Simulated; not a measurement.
# Na2Pd: a closer look at a trial structure, part 2 of 3

Aim: for this structure of Na2Pd, see whether it has a gap, which orbitals make up the states near it and how charge is shared, tighten the relaxation, compute its phonons and see how the gap depends on the functional.

DFT PBE, scalar-relativistic, plane waves, PAW. Earlier steps stand in the parts before.

## Step 4: Relaxing to 0.001 eV/Å, on the response runs' mesh and smearing

Input file input.yaml:

```yaml
crystal:
  lattice:
    - [3.1308389947, 0.0, 0.0]
    - [-1.5654194974, 2.7113861046, 0.0]
    - [0.0, 0.0, 7.9654484]
  atoms:
    - { symbol: Na, position: [0.3333333333, 0.6666666667, 0.286386] }
    - { symbol: Na, position: [0.6666666667, 0.3333333333, 0.713614] }
    - { symbol: Pd, position: [0.0, 0.0, 0.0] }
basis:
  ecutwfc: 420
kpoints:
  mp_grid: { grid: [18, 18, 6] }
hamiltonian:
  xc: pbe
scf:
  occupations: { method: fermi_dirac, width: 0.15 }
output:
  forces: true
  stress: true
  eigenvalues: true
relax:
  adjacent_minimum: "off"
  f_tol: 0.001
  max_steps: 60
  cell: { stress_tol: 0.01 }
```

Command:

```sh
dft run input.yaml --threads 1 --pin off --max-ram 3072MiB --backend cpu --events-out ev --progress --plain --runs-dir out
```

Output:

```text
Warning: RAYON_NUM_THREADS=1 ignored (pool sized by the plan → 1); use --threads N
band count auto-derived: 23 (N_el = 36.0; filled up to band 18; 22 by the electrons, moments and atoms)
[... 9 set-up lines as earlier in the session ...]
Crystal: 3 atoms, lattice volume = 67.618 Å³
Basis set: ecut = 420 eV, 1299 PW (Γ), exchange–correlation on 48×48×108 points (8 copies of the dense FFT grid, shifted against one another)
Bands: 23, of which v1, the nominal top of the filled ones, is band 18 counted from 1 (17 counted from 0)
[... 2 set-up lines as earlier in the session ...]
k-points: 202 of 1944
[... 8 set-up lines as earlier in the session ...]
SCF iter   1: F=—  HF=-9945.604645 eV  |F-HF|=—  |Δ(HF+E_count)|=         —  Δρ=5.93e-3  dr2=3.30e-2  ethr=1.77e-3  ⟨swp⟩=5.0  Hψ=18763  notcnv=0
preconditioner: auto → Kerker (q_TF=auto, 2.456 Å⁻¹)  [metal: Δε(μ)=0.047 eV  Ē_g=6.302 eV  σ=0.150 eV  W_gap=0.08  n_scr=24 (ndim 8)  ℏωp=15.6 eV  f_vac=0.000  D(μ)=1.04/eV (n_scr^D=4)]
SCF iter   2: F=—  HF=-9945.601793 eV  |F-HF|=—  |Δ(HF+E_count)|=   2.85e-3  Δρ=2.53e-3  dr2=7.09e-3  ethr=9.17e-5  ⟨swp⟩=1.0  Hψ=6262  notcnv=0
SCF iter   3: F=—  HF=-9945.601058 eV  |F-HF|=—  |Δ(HF+E_count)|=   7.35e-4  Δρ=5.44e-4  dr2=5.96e-4  ethr=1.97e-5  ⟨swp⟩=1.0  Hψ=4656  notcnv=0
SCF iter   4: F=—  HF=-9945.601031 eV  |F-HF|=—  |Δ(HF+E_count)|=   2.69e-5  Δρ=1.54e-4  dr2=3.22e-5  ethr=1.66e-6  ⟨swp⟩=1.5  Hψ=4870  notcnv=0
SCF iter   5: F=—  HF=-9945.600990 eV  |F-HF|=—  |Δ(HF+E_count)|=   4.12e-5  Δρ=3.46e-5  dr2=3.00e-6  ethr=8.94e-8  ⟨swp⟩=1.1  Hψ=4718  notcnv=0
SCF iter   6: F=—  HF=-9945.600990 eV  |F-HF|=—  |Δ(HF+E_count)|=   1.03e-7  Δρ=1.50e-5  dr2=1.75e-7  ethr=8.32e-9  ⟨swp⟩=1.4  Hψ=5315  notcnv=0
SCF iter   7: F=-9945.600990 eV  HF=-9945.600990 eV  |F-HF|=9.10e-9  |Δ(HF+E_count)|=   2.04e-8  Δρ=4.98e-6  dr2=2.48e-8  ethr=2.78e-10  ⟨swp⟩=4.3  Hψ=15236  notcnv=0
SCF 1 converged in 7 iterations: F = -9945.600990 eV  dr2 = 2.48e-8
relax step   1: F+E_penalty+E_count = -9945.60099004 eV  Δ(F+E_penalty+E_count) = +0.000e0 eV  max|allowed force component| = 1.621e-2 eV/Å  Δτ_max = 0.0000 Å  P = +0.063 GPa  Ω = 67.618 Å³  (7 SCF iters, dr2 threshold 1.00e-7 eV, accepted)
Crystal: 3 atoms, lattice volume = 67.407 Å³
Initial density: handed on by an earlier stage of this run
Initial wavefunctions: those handed on with the density
iter 1 solved again at ethr=3.80e-5 eV; its pass at ethr=3.10e-3 eV (dr2=1.37e-2 eV) is discarded
SCF iter   1: F=—  HF=-9945.602926 eV  |F-HF|=—  |Δ(HF+E_count)|=         —  Δρ=2.17e-3  dr2=1.43e-2  ethr=3.80e-5  ⟨swp⟩=1.1  Hψ=18895  notcnv=0
preconditioner: auto → Kerker (q_TF=auto, 2.457 Å⁻¹)  [metal: Δε(μ)=0.009 eV  Ē_g=6.186 eV  σ=0.150 eV  W_gap=0.01  n_scr=24 (ndim 8)  ℏωp=15.7 eV  f_vac=0.000  D(μ)=1.13/eV (n_scr^D=4)]
SCF iter   2: F=—  HF=-9945.602104 eV  |F-HF|=—  |Δ(HF+E_count)|=   8.22e-4  Δρ=1.20e-3  dr2=6.75e-3  ethr=3.80e-5  ⟨swp⟩=1.0  Hψ=4646  notcnv=0
SCF iter   3: F=—  HF=-9945.601234 eV  |F-HF|=—  |Δ(HF+E_count)|=   8.70e-4  Δρ=3.05e-4  dr2=5.87e-4  ethr=1.88e-5  ⟨swp⟩=1.0  Hψ=4646  notcnv=0
SCF iter   4: F=—  HF=-9945.601151 eV  |F-HF|=—  |Δ(HF+E_count)|=   8.30e-5  Δρ=1.37e-4  dr2=1.67e-5  ethr=1.63e-6  ⟨swp⟩=1.0  Hψ=4646  notcnv=0
SCF iter   5: F=—  HF=-9945.601115 eV  |F-HF|=—  |Δ(HF+E_count)|=   3.56e-5  Δρ=2.58e-5  dr2=4.77e-7  ethr=4.64e-8  ⟨swp⟩=2.3  Hψ=5773  notcnv=0
SCF iter   6: F=—  HF=-9945.601115 eV  |F-HF|=—  |Δ(HF+E_count)|=   1.51e-7  Δρ=1.05e-5  dr2=7.96e-8  ethr=1.32e-9  ⟨swp⟩=2.2  Hψ=7439  notcnv=0
SCF iter   7: F=-9945.601115 eV  HF=-9945.601115 eV  |F-HF|=9.38e-9  |Δ(HF+E_count)|=   2.59e-9  Δρ=4.06e-6  dr2=1.70e-8  ethr=6.82e-11  ⟨swp⟩=4.3  Hψ=15358  notcnv=0
SCF 2 converged in 7 iterations: F = -9945.601115 eV  dr2 = 1.70e-8
relax step   2: F+E_penalty+E_count = -9945.60111545 eV  Δ(F+E_penalty+E_count) = -1.254e-4 eV  max|allowed force component| = 1.098e-2 eV/Å  Δτ_max = 0.0150 Å  P = +0.020 GPa  Ω = 67.407 Å³  energy of the carried Pulay correction = +2.042e-5 eV  (7 SCF iters, dr2 threshold 2.45e-8 eV, accepted)
Crystal: 3 atoms, lattice volume = 67.581 Å³
iter 1 solved again at ethr=1.27e-5 eV; its pass at ethr=3.10e-3 eV (dr2=4.56e-3 eV) is discarded
SCF iter   1: F=—  HF=-9945.601804 eV  |F-HF|=—  |Δ(HF+E_count)|=         —  Δρ=1.25e-3  dr2=4.68e-3  ethr=1.27e-5  ⟨swp⟩=1.4  Hψ=18650  notcnv=0
preconditioner: auto → Kerker (q_TF=auto, 2.456 Å⁻¹)  [metal: Δε(μ)=0.048 eV  Ē_g=6.259 eV  σ=0.150 eV  W_gap=0.08  n_scr=24 (ndim 8)  ℏωp=15.6 eV  f_vac=0.000  D(μ)=1.07/eV (n_scr^D=4)]
SCF iter   2: F=—  HF=-9945.601516 eV  |F-HF|=—  |Δ(HF+E_count)|=   2.88e-4  Δρ=6.61e-4  dr2=2.12e-3  ethr=1.27e-5  ⟨swp⟩=1.0  Hψ=4646  notcnv=0
SCF iter   3: F=—  HF=-9945.601259 eV  |F-HF|=—  |Δ(HF+E_count)|=   2.57e-4  Δρ=1.73e-4  dr2=2.19e-4  ethr=5.88e-6  ⟨swp⟩=1.0  Hψ=4646  notcnv=0
SCF iter   4: F=—  HF=-9945.601225 eV  |F-HF|=—  |Δ(HF+E_count)|=   3.35e-5  Δρ=7.29e-5  dr2=5.30e-6  ethr=6.09e-7  ⟨swp⟩=1.0  Hψ=4646  notcnv=0
SCF iter   5: F=—  HF=-9945.601185 eV  |F-HF|=—  |Δ(HF+E_count)|=   4.01e-5  Δρ=1.56e-5  dr2=2.09e-7  ethr=1.47e-8  ⟨swp⟩=2.2  Hψ=5899  notcnv=0
SCF iter   6: F=—  HF=-9945.601185 eV  |F-HF|=—  |Δ(HF+E_count)|=   3.41e-8  Δρ=6.30e-6  dr2=2.96e-8  ethr=5.82e-10  ⟨swp⟩=2.1  Hψ=7155  notcnv=0
SCF iter   7: F=-9945.601185 eV  HF=-9945.601185 eV  |F-HF|=3.09e-9  |Δ(HF+E_count)|=   1.79e-9  Δρ=2.35e-6  dr2=6.23e-9  ethr=2.09e-11  ⟨swp⟩=4.1  Hψ=16252  notcnv=0
SCF 3 converged in 7 iterations: F = -9945.601185 eV  dr2 = 6.23e-9
relax step   3: F+E_penalty+E_count = -9945.60118501 eV  Δ(F+E_penalty+E_count) = -6.956e-5 eV  max|allowed force component| = 6.396e-4 eV/Å  Δτ_max = 0.0066 Å  P = +0.008 GPa  Ω = 67.581 Å³  energy of the carried Pulay correction = +3.533e-6 eV  (7 SCF iters, dr2 threshold 7.54e-9 eV, accepted)
Crystal: 3 atoms, lattice volume = 67.613 Å³
iter 1 solved again at ethr=2.32e-7 eV; its pass at ethr=3.10e-3 eV (dr2=8.37e-5 eV) is discarded
SCF iter   1: F=—  HF=-9945.601232 eV  |F-HF|=—  |Δ(HF+E_count)|=         —  Δρ=1.83e-4  dr2=8.42e-5  ethr=2.32e-7  ⟨swp⟩=1.0  Hψ=17873  notcnv=0
preconditioner: auto → Kerker (q_TF=auto, 2.456 Å⁻¹)  [metal: Δε(μ)=0.046 eV  Ē_g=6.231 eV  σ=0.150 eV  W_gap=0.08  n_scr=24 (ndim 8)  ℏωp=15.6 eV  f_vac=0.000  D(μ)=1.09/eV (n_scr^D=4)]
SCF iter   2: F=—  HF=-9945.601193 eV  |F-HF|=—  |Δ(HF+E_count)|=   3.89e-5  Δρ=8.58e-5  dr2=3.27e-5  ethr=2.32e-7  ⟨swp⟩=1.0  Hψ=4646  notcnv=0
SCF iter   3: F=—  HF=-9945.601187 eV  |F-HF|=—  |Δ(HF+E_count)|=   5.27e-6  Δρ=2.42e-5  dr2=4.48e-6  ethr=9.08e-8  ⟨swp⟩=1.0  Hψ=4646  notcnv=0
SCF iter   4: F=—  HF=-9945.601186 eV  |F-HF|=—  |Δ(HF+E_count)|=   1.59e-6  Δρ=8.46e-6  dr2=1.03e-7  ethr=1.25e-8  ⟨swp⟩=1.0  Hψ=4646  notcnv=0
SCF iter   5: F=—  HF=-9945.601185 eV  |F-HF|=—  |Δ(HF+E_count)|=   8.68e-7  Δρ=2.13e-6  dr2=4.16e-9  ethr=2.86e-10  ⟨swp⟩=2.2  Hψ=5490  notcnv=0
SCF iter   6: F=-9945.601185 eV  HF=-9945.601185 eV  |F-HF|=2.38e-10  |Δ(HF+E_count)|=  8.37e-11  Δρ=8.65e-7  dr2=5.69e-10  ethr=1.94e-12  ⟨swp⟩=4.0  Hψ=16376  notcnv=0
SCF 4 converged in 6 iterations: F = -9945.601185 eV  dr2 = 5.69e-10
relax step   4: F+E_penalty+E_count = -9945.60118492 eV  Δ(F+E_penalty+E_count) = +8.625e-8 eV  max|allowed force component| = 3.987e-4 eV/Å  Δτ_max = 0.0004 Å  P = +0.000 GPa  Ω = 67.613 Å³  energy of the carried Pulay correction = +4.722e-7 eV  (6 SCF iters, dr2 threshold 6.99e-10 eV, accepted)
Initial wavefunctions: pseudopotential atomic-orbital guess (no wavefunctions were taken with the density)
iter 1 solved again at ethr=9.87e-9 eV; its pass at ethr=3.10e-3 eV (dr2=3.55e-6 eV) is discarded
SCF iter   1: F=—  HF=-9945.601220 eV  |F-HF|=—  |Δ(HF+E_count)|=         —  Δρ=3.84e-6  dr2=3.42e-9  ethr=9.87e-9  ⟨swp⟩=4.2  Hψ=31687  notcnv=0
preconditioner: auto → Kerker (q_TF=auto, 2.456 Å⁻¹)  [metal: Δε(μ)=0.045 eV  Ē_g=6.228 eV  σ=0.150 eV  W_gap=0.07  n_scr=24 (ndim 8)  ℏωp=15.6 eV  f_vac=0.000  D(μ)=1.09/eV (n_scr^D=4)]
SCF iter   2: F=—  HF=-9945.601182 eV  |F-HF|=—  |Δ(HF+E_count)|=   3.81e-5  Δρ=1.74e-6  dr2=1.24e-9  ethr=9.51e-12  ⟨swp⟩=2.1  Hψ=8467  notcnv=0
SCF iter   3: F=—  HF=-9945.601182 eV  |F-HF|=—  |Δ(HF+E_count)|=  6.42e-10  Δρ=8.93e-7  dr2=3.86e-10  ethr=3.45e-12  ⟨swp⟩=1.4  Hψ=4731  notcnv=0
SCF iter   4: F=—  HF=-9945.601182 eV  |F-HF|=—  |Δ(HF+E_count)|=  2.73e-10  Δρ=1.37e-7  dr2=2.88e-11  ethr=1.07e-12  ⟨swp⟩=2.0  Hψ=5693  notcnv=0
SCF iter   5: F=—  HF=-9945.601182 eV  |F-HF|=—  |Δ(HF+E_count)|=  3.64e-12  Δρ=5.28e-8  dr2=5.59e-12  ethr=1.00e-12  ⟨swp⟩=1.0  Hψ=4646  notcnv=0
SCF iter   6: F=—  HF=-9945.601182 eV  |F-HF|=—  |Δ(HF+E_count)|=    0.00e0  Δρ=3.70e-8  dr2=2.21e-12  ethr=1.00e-12  ⟨swp⟩=1.0  Hψ=4646  notcnv=0
iter 7 did not close the SCF: its close was put off for the readings that it lacked (scf_convergence_deferred on its scf_iter line)
SCF iter   7: F=-9945.601182 eV  HF=-9945.601182 eV  |F-HF|=1.82e-12  |Δ(HF+E_count)|=  1.82e-12  Δρ=2.30e-8  dr2=8.58e-13  ethr=1.00e-12  ⟨swp⟩=1.0  Hψ=4646  notcnv=0
iter 8 did not close the SCF: its close was put off for the readings that it lacked (scf_convergence_deferred on its scf_iter line)
SCF iter   8: F=-9945.601182 eV  HF=-9945.601182 eV  |F-HF|=0.00e0  |Δ(HF+E_count)|=  3.64e-12  Δρ=6.57e-9  dr2=5.00e-14  ethr=1.00e-12  ⟨swp⟩=1.0  Hψ=4646  notcnv=0
iter 9 did not close the SCF: its close was put off for the readings that it lacked (scf_convergence_deferred on its scf_iter line)
SCF iter   9: F=-9945.601182 eV  HF=-9945.601182 eV  |F-HF|=1.82e-12  |Δ(HF+E_count)|=  1.82e-12  Δρ=1.12e-9  dr2=1.28e-15  ethr=1.00e-12  ⟨swp⟩=1.0  Hψ=4646  notcnv=0
iter 10 did not close the SCF: its close was put off for the readings that it lacked (scf_convergence_deferred on its scf_iter line)
SCF iter  10: F=-9945.601182 eV  HF=-9945.601182 eV  |F-HF|=0.00e0  |Δ(HF+E_count)|=  1.82e-12  Δρ=2.04e-10  dr2=2.64e-17  ethr=1.00e-12  ⟨swp⟩=1.0  Hψ=4646  notcnv=0
SCF iter  11: F=-9945.601182 eV  HF=-9945.601182 eV  |F-HF|=1.82e-12  |Δ(HF+E_count)|=  3.64e-12  Δρ=5.22e-11  dr2=2.10e-18  ethr=1.00e-12  ⟨swp⟩=1.0  Hψ=10100  notcnv=0
SCF 5 converged in 11 iterations: F = -9945.601182 eV  dr2 = 2.10e-18
relax step   5: F+E_penalty+E_count = -9945.60118220 eV  Δ(F+E_penalty+E_count) = +2.717e-6 eV  max|allowed force component| = 3.894e-4 eV/Å  Δτ_max = 0.0000 Å  P = +0.000 GPa  Ω = 67.613 Å³  stress off target by 8.37e-3 GPa  SCF on the basis re-selected at this cell (its energy is not comparable with the rows above)  (11 SCF iters)
basis re-selected at this cell: Δ(F+E_penalty+E_count) = +2.717e-6 eV, ΔP = -0.000 GPa vs the last step (what re-selecting the basis moved, of the pressure what is left beyond the Pulay correction that the steps carried, after the strain that the cell walked since its last selection, with what the two solves' SCF thresholds leave and, on support functions, any second-order correction that the steps lacked; it is no measure of the basis error at this ecutwfc). This SCF's stress stands 8.37e-3 GPa from its target on what of the cell is left free (relax.cell.stress_tol is 1.00e-2 GPa) and its largest allowed force component is 3.89e-4 eV/Å (relax.f_tol is 1.00e-3 eV/Å): within both
SCF converged after 11 iterations
Free energy (F): -9945.601182 eV
Harris-Foulkes:  -9945.601182 eV  (|F-HF|=1.82e-12)
Internal energy: -9945.517913 eV  (E = F + TS)
E sigma→0 (E₀):  -9945.559548 eV
Entropy (-TS):   -0.083269 eV (-27.756 meV/atom)
Fermi energy:    6.614508 eV
--- Per-component energies (eV) ---
  E_band       = -748.264888
  E_kinetic    = 756.837375
  E_local      = -6262.429994  (includes V_loc(G=0)·N_el)
  E_nonlocal   = 449.059597
  E_hartree    = 2514.895725
  E_xc         = -245.773269
  E_vxc        = -310.520234  (∫ρ·V_xc dr)
  E_paw        = -4277.699645  (= ΣΔE_a)
  E_vpaw       = -411.003250  (= ΣTr[D̂ρ^β])
  E_aug_tail   = 0.000168  (compensation charges beyond the density's cutoff)
  E_ewald      = -2880.407870
  E_smearing   = -0.083269  (= −TS)
  E_closure    = 0.000000  (closes the sum)
  Σ components = -9945.601182   (vs F -9945.601182, Δ=0.00e0)
--- Forces (eV/Å), atoms counted from 1 ---
  atom   1  Na     0.00000000    -0.00000000    -0.00038944
  atom   2  Na     0.00000000     0.00000000     0.00038944
  atom   3  Pd     0.00000000     0.00000000     0.00000000
  max |Σ_I F_I| component: 1.73e-18 eV/Å
--- Stress (GPa, compression-positive) ---
        0.004382       0.000000       0.000000
        0.000000       0.004382      -0.000000
        0.000000       0.000000      -0.008369
  P = ⅓ Tr σ = 0.0001 GPa (0.001 kbar)
--- Band table (eV; the first three rows and the last of 202) ---
  k-point 0: bands = ["-76.7624", "-45.8789", "-45.8785", "-42.5388", "-42.4632", "-42.4632", "-17.7783", "-17.7568", "-17.7566", "-17.7566", "-17.7555", "-17.7555", "2.0515", "3.6470", "4.8761", "4.8761", "5.1382", "5.3332", "5.5663", "5.5663", "11.6801", "13.3217", "20.8609"]
  k-point 1: bands = ["-76.7624", "-45.8790", "-45.8784", "-42.5388", "-42.4632", "-42.4632", "-17.7776", "-17.7575", "-17.7565", "-17.7565", "-17.7555", "-17.7555", "2.0961", "3.6229", "4.5516", "4.8761", "4.8761", "5.5663", "5.5663", "6.0846", "10.8803", "14.1810", "20.6468"]
  k-point 2: bands = ["-76.7624", "-45.8791", "-45.8782", "-42.5388", "-42.4632", "-42.4632", "-17.7761", "-17.7591", "-17.7564", "-17.7564", "-17.7556", "-17.7556", "2.2022", "3.5312", "4.1346", "4.8761", "4.8761", "5.5663", "5.5663", "7.0111", "9.7108", "15.4892", "19.5402"]
  k-point 201: bands = ["-76.7561", "-45.8633", "-45.8633", "-42.5298", "-42.5138", "-42.5138", "-17.8627", "-17.8607", "-17.8607", "-17.8606", "-17.7393", "-17.7393", "4.5425", "4.5425", "4.7608", "4.7608", "4.9413", "9.4666", "10.1272", "10.1704", "10.1704", "11.3332", "11.3332"]
--- Relaxed structure (4 steps of the walk, 4 accepted, 1 SCFs on fresh bases) ---
  F+E_penalty+E_count = -9945.60118220 eV   max|allowed force component| = 3.894e-4 eV/Å   (the final SCF, on the basis selected at the relaxed cell)
  cell:  # Å, volume = 67.6131 Å³
    - [3.13481340889227, 2.890406619964508e-11, -8.387028335770903e-34]
    - [-1.5674067044711668, 2.714828048210349, 1.4020439510655193e-33]
    - [-2.1338191312765215e-33, 2.886931765844706e-33, 7.944688555901056]
  atoms:
    - { symbol: Na, position: [0.3333333333333333, 0.6666666666666666, 0.2873963497122378] }
    - { symbol: Na, position: [0.6666666666666665, 0.3333333333333333, 0.712603650287762] }
    - { symbol: Pd, position: [-4.111265205576757e-35, -5.573975699162224e-35, 7.032512098764507e-20] }
```

Wall time 71 s (1 thread of Arm Neoverse V1, shared host); peak memory 0.51 GiB.

The steps of the relaxation:

| step | energy from step 1 (eV/cell) | largest force component (eV/Å) | pressure (GPa) | volume (Å³) |
| --- | --- | --- | --- | --- |
| 1 | 0.0000 | 0.0162 | 0.06 | 67.62 |
| 2 | -0.0001 | 0.0110 | 0.02 | 67.41 |
| 3 | -0.0002 | 0.0006 | 0.01 | 67.58 |
| 4 | -0.0002 | 0.0004 | 0.00 | 67.61 |
| 5 | -0.0002 | 0.0004 | 0.00 | 67.61 |

Step 1 is the start. Step 5 repeats the geometry before it on a plane-wave basis chosen anew for that cell, so its energy need not be comparable with the rows above.

|  | before | after | change |
| --- | --- | --- | --- |
| a (Å) | 3.131 | 3.135 | +0.1 % |
| b (Å) | 3.131 | 3.135 | +0.1 % |
| c (Å) | 7.965 | 7.945 | -0.3 % |
| volume (Å³/atom) | 22.54 | 22.54 | 0.0 % |
| shortest distance (Å) | 2.911 | 2.914 | +0.1 % |
| space group (0.01 Å) | P-3m1 | P-3m1 | same |

Forces and stress were held to the start's 12 operations: a distortion of lower symmetry was not tested.

## Step 5: Phonon dispersion

Input file input.yaml:

```yaml
crystal:
  lattice:
    - [3.1348134089, 0.0, 0.0]
    - [-1.5674067045, 2.7148280482, 0.0]
    - [0.0, 0.0, 7.9446885559]
  atoms:
    - { symbol: Na, position: [0.3333333333, 0.6666666667, 0.2873963497] }
    - { symbol: Na, position: [0.6666666667, 0.3333333333, 0.7126036503] }
    - { symbol: Pd, position: [0.0, 0.0, 0.0] }
basis:
  ecutwfc: 420
kpoints:
  mp_grid: { grid: [18, 18, 6] }
hamiltonian:
  xc: pbe
scf:
  occupations: { method: fermi_dirac, width: 0.15 }
output:
  eigenvalues: true
phonons:
  method: dfpt
  eigenvectors: true
  qmesh: [3, 3, 1]
  temperatures: { t_max: 1000, t_step: 100 }
  qpath:
    path:
      - [[0.0, 0.0, 0.0], [0.5, 0.0, 0.0], [0.33333333, 0.33333333, 0.0], [0.0, 0.0, 0.0], [0.0, 0.0, 0.5], [0.5, 0.0, 0.5], [0.33333333, 0.33333333, 0.5], [0.0, 0.0, 0.5]]
      - [[0.5, 0.0, 0.5], [0.5, 0.0, 0.0]]
      - [[0.33333333, 0.33333333, 0.5], [0.33333333, 0.33333333, 0.0]]
    npoints: 8
```

Command:

```sh
dft run input.yaml --threads 1 --pin off --max-ram 3072MiB --backend cpu --events-out ev --progress --plain --runs-dir out
```

Output:

```text
Warning: RAYON_NUM_THREADS=1 ignored (pool sized by the plan → 1); use --threads N
band count auto-derived: 23 (N_el = 36.0; filled up to band 18; 22 by the electrons, moments and atoms)
[... 9 set-up lines as earlier in the session ...]
Crystal: 3 atoms, lattice volume = 67.613 Å³
Basis set: ecut = 420 eV, 1299 PW (Γ), exchange–correlation on 48×48×108 points (8 copies of the dense FFT grid, shifted against one another)
Bands: 23, of which v1, the nominal top of the filled ones, is band 18 counted from 1 (17 counted from 0)
[... 1 set-up line as earlier in the session ...]
k-points: 202 of 1944
[... 8 set-up lines as earlier in the session ...]
SCF iter   1: F=—  HF=-9945.604949 eV  |F-HF|=—  |Δ(HF+E_count)|=         —  Δρ=5.99e-3  dr2=3.50e-2  ethr=1.77e-3  ⟨swp⟩=5.0  Hψ=18730  notcnv=0
preconditioner: auto → Kerker (q_TF=auto, 2.456 Å⁻¹)  [metal: Δε(μ)=0.026 eV  Ē_g=6.299 eV  σ=0.150 eV  W_gap=0.04  n_scr=24 (ndim 8)  ℏωp=15.6 eV  f_vac=0.000  D(μ)=1.05/eV (n_scr^D=4)]
SCF iter   2: F=—  HF=-9945.602008 eV  |F-HF|=—  |Δ(HF+E_count)|=   2.94e-3  Δρ=2.55e-3  dr2=7.79e-3  ethr=9.73e-5  ⟨swp⟩=1.0  Hψ=6262  notcnv=0
SCF iter   3: F=—  HF=-9945.601225 eV  |F-HF|=—  |Δ(HF+E_count)|=   7.83e-4  Δρ=5.52e-4  dr2=7.11e-4  ethr=2.16e-5  ⟨swp⟩=1.0  Hψ=4650  notcnv=0
SCF iter   4: F=—  HF=-9945.601185 eV  |F-HF|=—  |Δ(HF+E_count)|=   4.00e-5  Δρ=1.59e-4  dr2=4.20e-5  ethr=1.97e-6  ⟨swp⟩=1.3  Hψ=4783  notcnv=0
SCF iter   5: F=—  HF=-9945.601181 eV  |F-HF|=—  |Δ(HF+E_count)|=   3.96e-6  Δρ=3.63e-5  dr2=3.56e-6  ethr=1.17e-7  ⟨swp⟩=1.1  Hψ=4675  notcnv=0
SCF iter   6: F=—  HF=-9945.601182 eV  |F-HF|=—  |Δ(HF+E_count)|=   7.35e-7  Δρ=1.58e-5  dr2=1.96e-7  ethr=9.89e-9  ⟨swp⟩=1.3  Hψ=5157  notcnv=0
SCF iter   7: F=—  HF=-9945.601182 eV  |F-HF|=—  |Δ(HF+E_count)|=   2.17e-8  Δρ=5.22e-6  dr2=2.68e-8  ethr=5.44e-10  ⟨swp⟩=2.0  Hψ=7093  notcnv=0
SCF iter   8: F=—  HF=-9945.601182 eV  |F-HF|=—  |Δ(HF+E_count)|=   1.87e-9  Δρ=1.74e-6  dr2=4.44e-9  ethr=7.44e-11  ⟨swp⟩=2.1  Hψ=6923  notcnv=0
SCF iter   9: F=—  HF=-9945.601182 eV  |F-HF|=—  |Δ(HF+E_count)|=  1.82e-12  Δρ=4.16e-7  dr2=2.78e-10  ethr=1.23e-11  ⟨swp⟩=2.3  Hψ=6820  notcnv=0
SCF iter  10: F=—  HF=-9945.601182 eV  |F-HF|=—  |Δ(HF+E_count)|=  1.46e-11  Δρ=1.09e-7  dr2=1.40e-11  ethr=1.00e-12  ⟨swp⟩=1.6  Hψ=5068  notcnv=0
SCF iter  11: F=-9945.601182 eV  HF=-9945.601182 eV  |F-HF|=1.82e-12  |Δ(HF+E_count)|=  5.46e-12  Δρ=4.16e-8  dr2=1.75e-12  ethr=1.00e-12  ⟨swp⟩=5.0  Hψ=17583  notcnv=0
SCF 1 converged in 11 iterations: F = -9945.601182 eV  dr2 = 1.75e-12
phonons: the bands overlap, so this run is a metal and interpolates without the dipole-dipole term. If the crystal is really an insulator or semiconductor, its LO-TO splitting is missing
NSCF: frozen V_eff on 202 k-points
WARN: eigensolver did not converge in 18 slots of this pass, the one above among them; of largest residual over every band (k=1): 1 band(s) unlocked (lowest unlocked band 22, counted from 0; max residual 3.33e-2 eV among the unlocked bands, 3.33e-2 eV over every band); of lowest unlocked band (k=0): band 22
NSCF: frozen V_eff on 524 k-points
DFPT response loops at q = (0, 0, 0) (fractional): preconditioner auto → Kerker (q_TF=auto, 2.456 Å⁻¹) (partly filled bands, converged f_vac=0.000); β = 1.00, the filter's whole step (`scf.mixing.beta` (0.50) is not read by the response loops under this deck's `scf.mixing.preconditioner`; to damp them name `kerker` or `kerker_dos`, under which they read `scf.mixing.beta`, and type it under 1.00, their step now; both keys bind the ground state too); Broyden in place of MSR1
NSCF: frozen V_eff on 2052 k-points
DFPT response loops at q = (0, 0.3333333333333333, 0) (fractional): mixed as the last ones told, above
phonons.qmesh, q = [0.0000, 0.3333, 0.0000]: its response loops start from zero, take more passes and end by a threshold: the memory limit or budget leaves too little room for the subspace of the ground state's own states beside the solves, or none could be made (phonons.method)
```

Wall time 27 min (1 thread of Arm Neoverse V1, shared host).

The run hit its time limit, so its numbers aren't used.

(Continued in part 3 of 3.)
